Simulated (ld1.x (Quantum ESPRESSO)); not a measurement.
# Pseudopotential generation for Pm: ultrasoft, PBE

Task: generate the file, and judge it by its errors in other configurations, its logarithmic derivatives, its ghosts and its cutoff.

Program: ld1.x (Quantum ESPRESSO) 7.5. Reference atom: PBE, scalar-relativistic, spherical and spin-unpolarised. All values are calculated.

## 1. The design

The settings as typed:

```
element                 : promethium (Pm, Z = 61)
type                    : ultrasoft
frozen core             : [Kr] 4d10
valence charge          : 15
reference configuration : 4f5 5s2 5p6 5d0 6s0 6p0 (charge +2)
partial waves           : 5s (bound): rcut 1.80, rcutus 1.95 bohr; 6s (bound, empty): rcut 1.80, rcutus 1.95 bohr; 5p (bound): rcut 2.75, rcutus 3.00 bohr; 6p (bound, empty): rcut 2.75, rcutus 3.00 bohr; 5d (bound, empty): rcut 2.90, rcutus 3.60 bohr; 5d channel at 0.6 Ry: rcut 2.90, rcutus 3.60 bohr; 4f (bound): rcut 1.10, rcutus 1.55 bohr; 4f channel at -0.75 Ry: rcut 1.10, rcutus 1.55 bohr
local potential         : all-electron potential smoothed inside 1.75 bohr (lloc = -2)
core correction         : not asked for
augmentation charge     : PSQ, radius 0.95 bohr
```

The outer shells as boxes (Hund's rule for the drawing; the calculation is spin-unpolarised):

```
[Kr] core
4d [↑↓][↑↓][↑↓][↑↓][↑↓]
4f [↑ ][↑ ][↑ ][↑ ][↑ ][  ][  ]
5s [↑↓]
5p [↑↓][↑↓][↑↓]
5d [  ][  ][  ][  ][  ]
6s [  ]
6p [  ][  ][  ]
```

The nodes and maxima of the atom's own shells, from an earlier all-electron run, set the scale for the radii.

All-electron outer shells of the reference configuration (PBE, scalar-relativistic, ld1.x):

```tsv
shell	level (eV)	outermost node (bohr)	outermost maximum (bohr)
4p	-249.72	0.31	0.58
4d	-135.80	0.29	0.60
5s	-55.05	0.70	1.29
5p	-35.77	0.75	1.46
4f	-15.19	–	0.64
5d	-13.60	0.86	2.07
6s	-13.59	1.71	3.28
6p	-9.72	2.02	3.96
```

## 2. Generating the potential

The input, Pm.in:

```
 &input
   title='Pm', zed=61., rel=1, dft='PBE', iswitch=3,
   config='[Xe] 4f5 5d0 6s0 6p0',
   nld=4, rlderiv=3.90, eminld=-6.0, emaxld=5.0, deld=0.02
 /
 &inputp
   pseudotype=3, tm=.true., lloc=-2, rcloc=1.75,
   nlcc=.false.,
   which_augfun='PSQ', rmatch_augfun=0.95,
   file_pseudopw='Pm.UPF', file_wfcaegen='ae.wfc', file_wfcncgen='nc.wfc', file_beta='beta', file_chi='chi', file_wfcusgen='us.wfc'
 /
8
5S  1  0   2.00   0.00  1.80  1.95  0.0
6S  2  0   0.00   0.00  1.80  1.95  0.0
5P  2  1   6.00   0.00  2.75  3.00  0.0
6P  3  1   0.00   0.00  2.75  3.00  0.0
5D  3  2   0.00   0.00  2.90  3.60  0.0
5D  3  2   0.00   0.60  2.90  3.60  0.0
4F  4  3   5.00   0.00  1.10  1.55  0.0
4F  4  3   0.00  -0.75  1.10  1.55  0.0
 &test
   configts(1)='4f5 5s2 5p6 5d0 6s0 6p0'
 /
```

Launch:

```
$ ld1.x < Pm.in > Pm.out
```

What the program wrote to Pm.out (without the banner and most projector matrices):

```text
     Program LD1 v.7.5
     --------------------------- All-electron run ----------------------------

     Pm
     scalar relativistic calculation

     atomic number is 61.00
     dft =PBE   lsd =0 sic =0 latt =0  beta=0.20 tr2=1.0E-14
     Exchange-correlation= PBE
                           (   1   4   3   4   0   0   0)
     mesh =1259 r(mesh) = 100.89962 a.u. xmin = -7.00 dx = 0.01250
     1 Ry =  13.60569312 eV, c = 137.03599908

     n l     nl                  e(Ry)          e(Ha)          e(eV)
     1 0     1S 1( 2.00)     -3310.2071     -1655.1035    -45037.6616
     2 0     2S 1( 2.00)      -538.9986      -269.4993     -7333.4494
     2 1     2P 1( 6.00)      -481.4168      -240.7084     -6550.0090
     3 0     3S 1( 2.00)      -118.2820       -59.1410     -1609.3091
     3 1     3P 1( 6.00)      -100.2043       -50.1021     -1363.3487
     4 0     4S 1( 2.00)       -24.2841       -12.1421      -330.4022
     4 1     4P 1( 6.00)       -18.3539        -9.1769      -249.7170
     3 2     3D 1(10.00)       -75.4394       -37.7197     -1026.4047
     5 0     5S 1( 2.00)        -4.0460        -2.0230       -55.0486
     5 1     5P 1( 6.00)        -2.6293        -1.3146       -35.7733
     4 2     4D 1(10.00)        -9.9808        -4.9904      -135.7961
     4 3     4F 1( 5.00)        -1.1165        -0.5583       -15.1909
     5 2     5D 1( 0.00)        -0.9999        -0.5000       -13.6048
     6 0     6S 1( 0.00)        -0.9988        -0.4994       -13.5899
     6 1     6P 1( 0.00)        -0.7144        -0.3572        -9.7193

     final scf error:  1.7E-15 reached in  27 iterations

     Etot =  -20039.903542 Ry,  -10019.951771 Ha, -272656.777801 eV

     Ekin =   21376.052380 Ry,   10688.026190 Ha,  290836.008866 eV
     Encl =  -48672.141402 Ry,  -24336.070701 Ha, -662218.219558 eV
     Eh   =    7712.893668 Ry,    3856.446834 Ha,  104939.264333 eV
     Exc  =    -456.708187 Ry,    -228.354094 Ha,   -6213.831443 eV

     normalization and overlap integrals

     s(1S/1S) =  1.000000  <r> =   0.0232  <r2> =    0.0007  r(max) =   0.0148
     s(2S/2S) =  1.000000  <r> =   0.0990  <r2> =    0.0116  r(max) =   0.0843
     s(2P/2P) =  1.000000  <r> =   0.0871  <r2> =    0.0093  r(max) =   0.0673
     s(3S/3S) =  1.000000  <r> =   0.2605  <r2> =    0.0775  r(max) =   0.2379
     s(3P/3P) =  1.000000  <r> =   0.2588  <r2> =    0.0776  r(max) =   0.2350
     s(4S/4S) =  1.000000  <r> =   0.5929  <r2> =    0.3967  r(max) =   0.5497
     s(4P/4P) =  1.000000  <r> =   0.6279  <r2> =    0.4483  r(max) =   0.5779
     s(3D/3D) =  1.000000  <r> =   0.2362  <r2> =    0.0657  r(max) =   0.1924
     s(5S/5S) =  1.000000  <r> =   1.4384  <r2> =    2.3259  r(max) =   1.2861
     s(5P/5P) =  1.000000  <r> =   1.6792  <r2> =    3.1956  r(max) =   1.4574
     s(4D/4D) =  1.000000  <r> =   0.6885  <r2> =    0.5501  r(max) =   0.6000
     s(4F/4F) =  1.000000  <r> =   1.0354  <r2> =    1.4537  r(max) =   0.6387
     s(5D/5D) =  1.000000  <r> =   2.5724  <r2> =    7.6986  r(max) =   2.0681
     s(6S/6S) =  1.000000  <r> =   3.6090  <r2> =   14.5251  r(max) =   3.2842
     s(6P/6P) =  1.000000  <r> =   4.3737  <r2> =   21.3872  r(max) =   3.9615

     ------------------------ End of All-electron run ------------------------

     --------------------- Generating US pseudopotential ---------------------

      Generating local potential from pseudized AE potential:
      Matching radius rcloc =   1.7500
      Enforcing V''(0)=0 (lloc=-2)

      Local pseudo, rcloc= 1.758 Estimated cut-off energy=    10.16 Ry
      Wfc-us  5S rcutus= 1.943  Estimated cut-off energy=    13.92 Ry
      Wfc-us  6S rcutus= 1.943  Estimated cut-off energy=    26.00 Ry
      Wfc-us  5P rcutus= 2.972  Estimated cut-off energy=     9.90 Ry
      Wfc-us  6P rcutus= 2.972  Estimated cut-off energy=    18.71 Ry
      Wfc-us  5D rcutus= 3.630  Estimated cut-off energy=     8.99 Ry
      Wfc-us  5D rcutus= 3.630  Estimated cut-off energy=     8.21 Ry
      Wfc-us  4F rcutus= 1.551  Estimated cut-off energy=    65.81 Ry
      Wfc-us  4F rcutus= 1.551  Estimated cut-off energy=    70.54 Ry

     Q pseudized with Bessel functions
     Expected ecutrho=     685.1968 due to l1=  2   l2=  3

     ------------------- End of pseudopotential generation -------------------

     [... the all-electron block is printed once more ...]


     Computing logarithmic derivative in   3.88800
     Computing logarithmic derivative in   3.88800
     Computing the partial wave expansion
     R is outside the sphere for l=    0 j= 0.00
     R is outside the sphere for l=    0 j= 0.00
     R is outside the sphere for l=    1 j= 0.00
     R is outside the sphere for l=    1 j= 0.00
     R is outside the sphere for l=    2 j= 0.00
     R is outside the sphere for l=    2 j= 0.00
     R is outside the sphere for l=    3 j= 0.00
     R is outside the sphere for l=    3 j= 0.00

     ---------------------- Testing the pseudopotential ----------------------

     Pm
     scalar relativistic calculation

     atomic number is 61.00   valence charge is 15.00
     dft =PBE   lsd =0 sic =0 latt =0  beta=0.20 tr2=1.0E-14
     mesh =1259 r(mesh) = 100.89962 xmin = -7.00 dx = 0.01250

     n l     nl             e AE (Ry)        e PS (Ry)    De AE-PS (Ry)
     4 3     4F   1( 5.00)       -1.11651       -1.11651       -0.00000
     1 0     5S   1( 2.00)       -4.04600       -4.04600       -0.00000
     2 1     5P   1( 6.00)       -2.62929       -2.62929       -0.00000
     3 2     5D   1( 0.00)       -0.99993       -0.99993        0.00000
     2 0     6S   1( 0.00)       -0.99884       -0.99884       -0.00000
     3 1     6P   1( 0.00)       -0.71435       -0.71435       -0.00000

     eps = 3.0E-16  iter =  4

     Etot =  -20039.903542 Ry,  -10019.951771 Ha, -272656.777801 eV
     Etotps =  -136.132366 Ry,     -68.066183 Ha,   -1852.175193 eV

     Ekin =      35.826551 Ry,      17.913275 Ha,     487.445055 eV
     Encl =    -283.816898 Ry,    -141.908449 Ha,   -3861.525611 eV
     Ehrt =     111.431278 Ry,      55.715639 Ha,    1516.099777 eV
     Ecxc =     -15.843849 Ry,      -7.921925 Ha,    -215.566552 eV
     Epseu=      16.270552 Ry,       8.135276 Ha,     221.372137 eV

     ---------------------- End of pseudopotential test ----------------------
```

Run time: 1.9 s. Hardware: 1 thread of Neoverse-V1, shared host. (Generation and the later configuration tests together.)

All-electron and pseudo partial waves u(r) = r·R(r), from the program's wave files:

| r (bohr) | 6p AE | 6p PS |
| --- | --- | --- |
| 0.180 | 0.1130 | 0.0473 |
| 0.360 | -0.0920 | 0.1780 |
| 0.540 | -0.1583 | 0.3615 |
| 0.720 | -0.0156 | 0.5552 |
| 0.900 | 0.1498 | 0.7151 |
| 1.080 | 0.2555 | 0.8063 |
| 1.260 | 0.2900 | 0.8101 |
| 1.440 | 0.2667 | 0.7278 |
| 1.620 | 0.2038 | 0.5773 |
| 1.800 | 0.1176 | 0.3879 |
| 1.980 | 0.0207 | 0.1907 |
| 2.160 | -0.0779 | 0.0112 |
| 2.340 | -0.1722 | -0.1363 |
| 2.520 | -0.2585 | -0.2491 |
| 2.700 | -0.3347 | -0.3338 |
| 2.880 | -0.3998 | -0.3998 |
| 3.060 | -0.4535 | -0.4535 |
| 3.240 | -0.4958 | -0.4958 |
| 3.420 | -0.5273 | -0.5273 |
| 3.600 | -0.5486 | -0.5486 |
| 3.780 | -0.5607 | -0.5607 |
| 3.960 | -0.5647 | -0.5647 |
| 4.140 | -0.5617 | -0.5617 |
| 4.320 | -0.5528 | -0.5528 |
| 4.500 | -0.5390 | -0.5390 |
| 4.680 | -0.5214 | -0.5214 |

## 3. Configuration tests

The input, Pm.test.in:

```
 &input
   title='Pm', zed=61., rel=1, dft='PBE', iswitch=2,
   config='[Xe] 4f5 5d0 6s0 6p0'
 /
 &test
   file_pseudo='Pm.UPF', nconf=8,
   configts(1)='4f5 5s2 5p6 5d0 6s0 6p0',
   configts(2)='4f5 5s2 5p6 5d0 6s2 6p0',
   configts(3)='4f5 5s2 5p6 5d0 6s1 6p0',
   configts(4)='4f4 5s2 5p6 5d0 6s0 6p0',
   configts(5)='4f5 5s2 5p6 5d1 6s1 6p0',
   configts(6)='4f4 5s2 5p6 5d1 6s2 6p0',
   configts(7)='4f5 5s2 5p6 5d0 6s1.5 6p0',
   configts(8)='4f5 5s2 5p5 5d0 6s2 6p0'
 /
```

Launch:

```
$ ld1.x < Pm.test.in > Pm.test.out
```

Pm.test.out, the pseudopotential blocks:

```text
     ---------------------- Testing the pseudopotential ----------------------

     Pm
     scalar relativistic calculation

     atomic number is 61.00   valence charge is 15.00
     dft =PBE   lsd =0 sic =0 latt =0  beta=0.20 tr2=1.0E-14
     mesh =1259 r(mesh) = 100.89962 xmin = -7.00 dx = 0.01250

     n l     nl             e AE (Ry)        e PS (Ry)    De AE-PS (Ry)
     4 3     4F   1( 5.00)       -1.11651       -1.11651       -0.00000
     1 0     5S   1( 2.00)       -4.04600       -4.04600       -0.00000
     2 1     5P   1( 6.00)       -2.62929       -2.62929       -0.00000
     3 2     5D   1( 0.00)       -0.99993       -0.99993        0.00000
     2 0     6S   1( 0.00)       -0.99884       -0.99884       -0.00000
     3 1     6P   1( 0.00)       -0.71435       -0.71435       -0.00000

     eps = 3.0E-16  iter =  4

     Etot =  -20039.903542 Ry,  -10019.951771 Ha, -272656.777802 eV
     Etotps =  -136.132366 Ry,     -68.066183 Ha,   -1852.175193 eV

     Ekin =      35.826551 Ry,      17.913275 Ha,     487.445055 eV
     Encl =    -283.816898 Ry,    -141.908449 Ha,   -3861.525611 eV
     Ehrt =     111.431278 Ry,      55.715639 Ha,    1516.099777 eV
     Ecxc =     -15.843849 Ry,      -7.921925 Ha,    -215.566552 eV
     Epseu=      16.270552 Ry,       8.135276 Ha,     221.372137 eV

     ---------------------- End of pseudopotential test ----------------------

     ---------------------- Testing the pseudopotential ----------------------

     Pm
     [...]
     n l     nl             e AE (Ry)        e PS (Ry)    De AE-PS (Ry)
     4 3     4F   1( 5.00)       -0.15819       -0.15721       -0.00098
     1 0     5S   1( 2.00)       -3.07751       -3.07911        0.00160
     2 1     5P   1( 6.00)       -1.66629       -1.66734        0.00105
     3 2     5D   1( 0.00)       -0.13249       -0.13054       -0.00195
     2 0     6S   1( 2.00)       -0.26032       -0.26042        0.00010
     3 1     6P   1( 0.00)       -0.08965       -0.08967        0.00001

     eps = 4.1E-15  iter = 11

     Etot =  -20041.139296 Ry,  -10020.569648 Ha, -272673.591103 eV
     Etotps =  -137.368695 Ry,     -68.684347 Ha,   -1868.996308 eV
     dEtot_ae =      -1.235755 Ry
     dEtot_ps =      -1.236329 Ry,   Delta E=       0.000574 Ry

     [...]
     ---------------------- End of pseudopotential test ----------------------

     ---------------------- Testing the pseudopotential ----------------------

     Pm
     [...]
     n l     nl             e AE (Ry)        e PS (Ry)    De AE-PS (Ry)
     4 3     4F   1( 5.00)       -0.59916       -0.59878       -0.00038
     1 0     5S   1( 2.00)       -3.52342       -3.52453        0.00111
     2 1     5P   1( 6.00)       -2.11112       -2.11185        0.00073
     3 2     5D   1( 0.00)       -0.53395       -0.53262       -0.00134
     2 0     6S   1( 1.00)       -0.61079       -0.61087        0.00008
     3 1     6P   1( 0.00)       -0.38764       -0.38767        0.00003

     eps = 2.4E-16  iter =  9

     Etot =  -20040.707645 Ry,  -10020.353822 Ha, -272667.718180 eV
     Etotps =  -136.936780 Ry,     -68.468390 Ha,   -1863.119802 eV
     dEtot_ae =      -0.804103 Ry
     dEtot_ps =      -0.804414 Ry,   Delta E=       0.000311 Ry

     [...]
     ---------------------- End of pseudopotential test ----------------------
```

5 tests gave no usable energy difference (4f4 5s2 5p6 5d0 6s0 6p0; 4f5 5s2 5p6 5d1 6s1 6p0; 4f4 5s2 5p6 5d1 6s2 6p0; 4f5 5s2 5p6 5d0 6s1.5 6p0; others); the test run stopped with "negative rho".

The tests as a table, with energies relative to 4f5 5s2 5p6 5d0 6s0 6p0.

```csv
valence configuration,charge,ΔE all-electron (eV),error AE − PS (meV)
4f5 5s2 5p6 5d0 6s2 6p0,0,-16.813,+7.8
4f5 5s2 5p6 5d0 6s1 6p0,+1,-10.940,+4.2
```

## 4. Logarithmic derivatives

Taken from the files of the generation run. The phase is arctan(r·u′/u) with u = r·R, unwrapped, with energies in Ry. A pole is an energy at which the radial function vanishes at the test radius. The pseudo phase is shifted by a multiple of π to meet the all-electron one at the reference energy. Levels narrower than the energy grid can be missing from the poles. Left out: p, where the overlap operator is not positive , so their phases aren't trusted. The last column is the largest difference on the grid between −1 and +1 Ry.

```tsv
channel	radius (bohr)	reference (Ry)	poles AE	poles PS	window around the reference with phases within 0.05 rad (Ry)	largest difference near zero (rad)
s	3.89	-1.00	-4.05, -0.15, 4.07	-4.05, -0.15, 3.76	below 1.5	0.002
d	3.89	-1.00	-0.78, 2.11	-0.79, 1.94	below 2.4	0.006
f	3.89	-1.12	-1.10, 1.07, 4.33	-1.10, 1.07, 4.36	the whole range	0.000
```

Phases (rad) along the scan:

| E (Ry) | d AE | d PS | f AE | f PS |
| --- | --- | --- | --- | --- |
| -6.00 | 1.457 | 1.457 | 1.462 | 1.462 |
| -5.48 | 1.451 | 1.451 | 1.456 | 1.456 |
| -4.96 | 1.443 | 1.443 | 1.450 | 1.450 |
| -4.44 | 1.434 | 1.434 | 1.443 | 1.443 |
| -3.92 | 1.423 | 1.422 | 1.433 | 1.433 |
| -3.40 | 1.408 | 1.407 | 1.422 | 1.422 |
| -2.88 | 1.387 | 1.386 | 1.407 | 1.407 |
| -2.36 | 1.354 | 1.353 | 1.387 | 1.387 |
| -1.84 | 1.290 | 1.288 | 1.356 | 1.356 |
| -1.32 | 1.016 | 1.011 | 1.291 | 1.291 |
| -0.80 | -1.555 | -1.557 | -1.905 | -1.905 |
| -0.28 | -1.831 | -1.834 | -2.250 | -2.250 |
| 0.24 | -2.332 | -2.338 | -4.085 | -4.085 |
| 0.76 | -4.176 | -4.177 | -4.614 | -4.614 |
| 1.28 | -4.558 | -4.566 | -4.764 | -4.764 |
| 1.80 | -4.671 | -4.689 | -4.906 | -4.906 |
| 2.32 | -4.738 | -4.779 | -5.424 | -5.415 |
| 2.84 | -4.799 | -4.939 | -7.449 | -7.442 |
| 3.36 | -4.889 | -6.647 | -7.722 | -7.719 |
| 3.88 | -5.154 | -7.657 | -7.808 | -7.806 |
| 4.40 | -7.048 | -7.772 | -7.860 | -7.857 |
| 4.92 | -7.634 | -7.822 | -7.907 | -7.902 |

## 5. Cutoff and ghost test in a Bessel basis

This step uses the generator's waves and projectors in a separate script. Basis: spherical Bessel functions vanishing at 20 bohr, q² up to the cutoff; potential fixed at the reference.

No cutoffs are read. The overlap operator is not positive in p (lowest eigenvalue -0.092), so the test is not defined there. The ghost test is not conclusive.

## 6. Summary of results

| quantity | value |
| --- | --- |
| cutoffs | not determined |
| bound ghosts | not determined |
| largest test error (AE − PS) | +7.8 meV, for 4f5 5s2 5p6 5d0 6s2 6p0 (5 tests unsolved) |
| largest phase difference near zero energy, channels read | 0.006 rad |
| lowest eigenvalue of the overlap (Bessel basis) | -0.092 (p) |
| density cutoff estimated by the generator | 685 Ry |

The overlap operator is not positive definite in p, so a plane-wave run would break down once the basis is large enough. By total energies transferability is good where solved: the largest error is 7.8 meV on 16.8 eV, for 4f5 5s2 5p6 5d0 6s2 6p0. The test run broke off, so later configurations gave nothing; the verdict rests on few tests. No cutoffs are read. Ghosts could not be judged. Near zero energy the phases of the channels with partial waves that could be evaluated agree within 0.006 rad. These are tests on the free atom; a crystal test is still owed.
